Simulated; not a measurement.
# One shape, several levels: RbBr (SMILES [Br][Rb])

Aim: a comparison of 6 runs (UHF/STO-3G, BHLYP/STO-3G, UPBE0/STO-3G, UMP2/STO-3G, CCSDT/STO-3G, UCCSD(T)/STO-3G) of RbBr. 

The results are computed with an electronic-structure code.

9 further runs of the same task are left out: 7 that didn't finish, 2 set aside as unsound or not needed.

### 1 The structure to begin with

The species is RbBr (2 atoms), meant as a singlet with charge 0. SMILES: `[Br][Rb]`. The Rb2–Br1 distance was set to 3.681 Å, away from the relaxed value.

Bond lengths: Br1–Rb2 3.681 Å.

### 2 A single-point energy at UHF/STO-3G (run 1)

Input file in.yaml:

```yaml
crystal:
  periodic: [false, false, false]
  atoms:
    - {symbol: Br, position_ang: [0.000000, 0.000000, -0.736156]}
    - {symbol: Rb, position_ang: [0.000000, 0.000000, 2.944744]}
basis:
  gaussian:
    orbitals: STO-3G
magnetization:
  spin_polarized: true
  initial_magnetization: 0
hamiltonian:
  xc: hf
accuracy: high
```

Command:

```bash
$ dft run in.yaml --threads 1 --pin off --max-ram 2610MiB --events-out events.jsonl --progress --plain --runs-dir runs
```

Output:

```text
Warning: RAYON_NUM_THREADS=1 ignored (pool sized by the plan → 1); use --threads N
Functional definition: HF
  name "HF"
  exchange = exact_x
  correlation = 0
484 factors; integrals over basis functions are off by at most 6.3e-9 eV
mean field evaluation 1: about -148365.4781 eV, gradient 6.1e0 eV
mean field evaluation 2: about -148365.5056 eV, gradient 6.1e0 eV
mean field evaluation 4: about -148366.0234 eV, gradient 4.6e-1 eV
mean field evaluation 8: about -148366.0288 eV, gradient 2.6e-4 eV
mean field -148366.02876873 eV, -5452.3509911447 hartree, gradient 2.7e-8 eV, S^2 0.000000; 0 other end points of the search recorded, 0 dependent functions left out
reference -148366.02876873 eV, -5452.3509911447 hartree; 36, 36 occupied and 4, 4 virtual orbitals, 484 factors
Total energy: -148366.02876873 eV, -5452.3509911447 hartree
```

Run time: 0.52 s. Hardware: 1 thread of Arm Neoverse V1, shared host; peak memory 0.1 GiB.

### 3 A single-point energy at BHLYP/STO-3G (run 2)

Input file job.yaml:

```yaml
crystal:
  periodic: [false, false, false]
  atoms:
    - {symbol: Br, position_ang: [0.000000, 0.000000, -0.736156]}
    - {symbol: Rb, position_ang: [0.000000, 0.000000, 2.944744]}
basis:
  gaussian:
    orbitals: STO-3G
magnetization:
  spin_polarized: false
  initial_magnetization: 0
hamiltonian:
  xc: {name: BHLYP}
accuracy: high
```

Command:

```bash
$ dft run job.yaml --threads 1 --pin off --max-ram 2610MiB --events-out events.jsonl --progress --plain --runs-dir runs
```

Output:

```text
Warning: RAYON_NUM_THREADS=1 ignored (pool sized by the plan → 1); use --threads N
Functional definition: BHLYP
  name "BHLYP"
  parameter a = 0.5
  exchange = (1 - a)*b88_x + a*exact_x
  correlation = lyp_c
484 factors; integrals over basis functions are off by at most 6.3e-9 eV
mean field evaluation 1: about -148446.7439 eV, gradient 8.8e0 eV
mean field evaluation 2: about -148447.3682 eV, gradient 5.6e0 eV
mean field evaluation 4: about -148447.5797 eV, gradient 9.4e-2 eV
mean field evaluation 8: about -148447.5857 eV, gradient 1.4e-3 eV
mean field evaluation 16: about -148447.5857 eV, gradient 3.2e-8 eV
mean field -148447.58568368 eV, -5455.3481524878 hartree, gradient 3.2e-8 eV, S^2 0.000000; 0 other end points of the search recorded, 0 dependent functions left out
reference -148447.58570343 eV, -5455.3481532135 hartree; 36, 36 occupied and 4, 4 virtual orbitals, 484 factors
Total energy: -148447.58570343 eV, -5455.3481532135 hartree
```

It took 2.2 s on 1 thread of Arm Neoverse V1, shared host; peak memory 0.13 GiB.

Runs 3 to 4 aren't shown in full; the table further down has their settings and results.

### 4 The energy at CCSDT/STO-3G (run 5)

Input file input.yaml:

```yaml
crystal:
  periodic: [false, false, false]
  atoms:
    - symbol: Br
      position_ang: [0.000000, 0.000000, -0.736156]
    - symbol: Rb
      position_ang: [0.000000, 0.000000, 2.944744]
basis:
  gaussian: {orbitals: STO-3G}
correlation: {method: ccsdt, frozen_orbitals: {Br: 9, Rb: 14}}
accuracy: high
scf: {omitted_lower_state_checks: [cluster_reference, increment]}
```

Command:

```bash
$ dft run input.yaml --threads 1 --pin off --max-ram 2610MiB --events-out events.jsonl --progress --plain --runs-dir runs
```

Output, cut to the lines that bear on the results:

```text
Warning: RAYON_NUM_THREADS=1 ignored (pool sized by the plan → 1); use --threads N
Functional definition: HF
  name "HF"
[...]
484 factors; integrals over basis functions are off by at most 6.3e-9 eV
[...]
mean field -148366.02876873 eV, -5452.3509911447 hartree, gradient 2.0e-8 eV, S^2 0.000000; 0 other end points of the search recorded, 0 dependent functions left out
23 core orbitals not correlated: weight in the atoms' cores, before any rotation towards them, 1.000 or more for the frozen orbitals, at most 0.000 for the correlated occupied ones
reference -148366.02876873 eV, -5452.3509911447 hartree; 13, 13 occupied and 4, 4 virtual orbitals, 484 factors
second order -0.49613321 eV of doubles, -0.00000000 eV of singles
cycle   1  -0.55015906 eV  change   -5.4e-2 eV  update   3.3e-2
[...]
cycle  24  -0.58968707 eV  change   3.8e-11 eV  update   1.4e-9
Total energy: -148366.61845581 eV, -5452.3726617449 hartree
Checks for a lower state left out: cluster_reference, increment
```

It took 1.6 s on 1 thread of Arm Neoverse V1, shared host; peak memory 0.12 GiB.

### 5 A single-point energy at UCCSD(T)/STO-3G (run 6)

in.yaml: that of step 2 with these lines changed.

```diff
@@ -11,4 +11,7 @@
   initial_magnetization: 0
-hamiltonian:
-  xc: hf
+correlation:
+  method: ccsd_t
+  frozen_orbitals: {Br: 9, Rb: 14}
 accuracy: high
+scf:
+  omitted_lower_state_checks: [cluster_reference, increment]
```

Command:

```bash
$ dft run in.yaml --threads 1 --pin off --max-ram 2610MiB --events-out events.jsonl --progress --plain --runs-dir runs
```

Output, cut to the lines that bear on the results:

```text
Warning: RAYON_NUM_THREADS=1 ignored (pool sized by the plan → 1); use --threads N
Functional definition: HF
  name "HF"
[...]
484 factors; integrals over basis functions are off by at most 6.3e-9 eV
[...]
mean field -148366.02876873 eV, -5452.3509911447 hartree, gradient 2.7e-8 eV, S^2 0.000000; 0 other end points of the search recorded, 0 dependent functions left out
23 core orbitals not correlated: weight in the atoms' cores, before any rotation towards them, 1.000 or more for the frozen orbitals, at most 0.000 for the correlated occupied ones
reference -148366.02876873 eV, -5452.3509911447 hartree; 13, 13 occupied and 4, 4 virtual orbitals, 484 factors
second order -0.49613321 eV of doubles, -0.00000000 eV of singles
cycle   1  -0.55015906 eV  change   -5.4e-2 eV  update   3.2e-2
[...]
cycle  18  -0.58017210 eV  change  -4.6e-10 eV  update   1.2e-9
perturbative correction -0.00844194 eV, -0.0003102355 hartree
Total energy: -148366.61738277 eV, -5452.3726223115 hartree
Checks for a lower state left out: cluster_reference, increment
```

It took 0.97 s on 1 thread of Arm Neoverse V1, shared host; peak memory 0.11 GiB.

### 6 All runs side by side

```tsv
run	level	frozen core orbitals	energy (Eh)	wall time
1	UHF/STO-3G	–	-5452.350991	0.52 s
2	BHLYP/STO-3G	–	-5455.348153	2.2 s
3	UPBE0/STO-3G	–	-5454.640438	4.2 s
4	UMP2/STO-3G	23	-5452.369224	0.54 s
5	CCSDT/STO-3G	23	-5452.372662	1.6 s
6	UCCSD(T)/STO-3G	23	-5452.372622	0.97 s
```

### 7 Outcome

| quantity | value |
| --- | --- |
| run 6: total energy | -5452.37262 Eh |
| run 6: correlation energy (23 core orbitals frozen) | -21.6 mEh |
| run 6: (T) correction | -0.31 mEh |
| run 6: T1 diagnostic | 0.008 |

What this shows: Below the UHF energy at the same shape and in the same basis (STO-3G): UMP2 -18.2 mEh; CCSDT -21.7 mEh; UCCSD(T) -21.6 mEh. Totals of different functionals can't be ranked against each other. In runs 1, 2, 3, 4, 5, 6 the basis is minimal, so the values are rough. In runs 1, 2, 3, 4, 5, 6 relativity is left out where basis or elements ask for it. All runs together took 10 s, the longest 4.2 s.
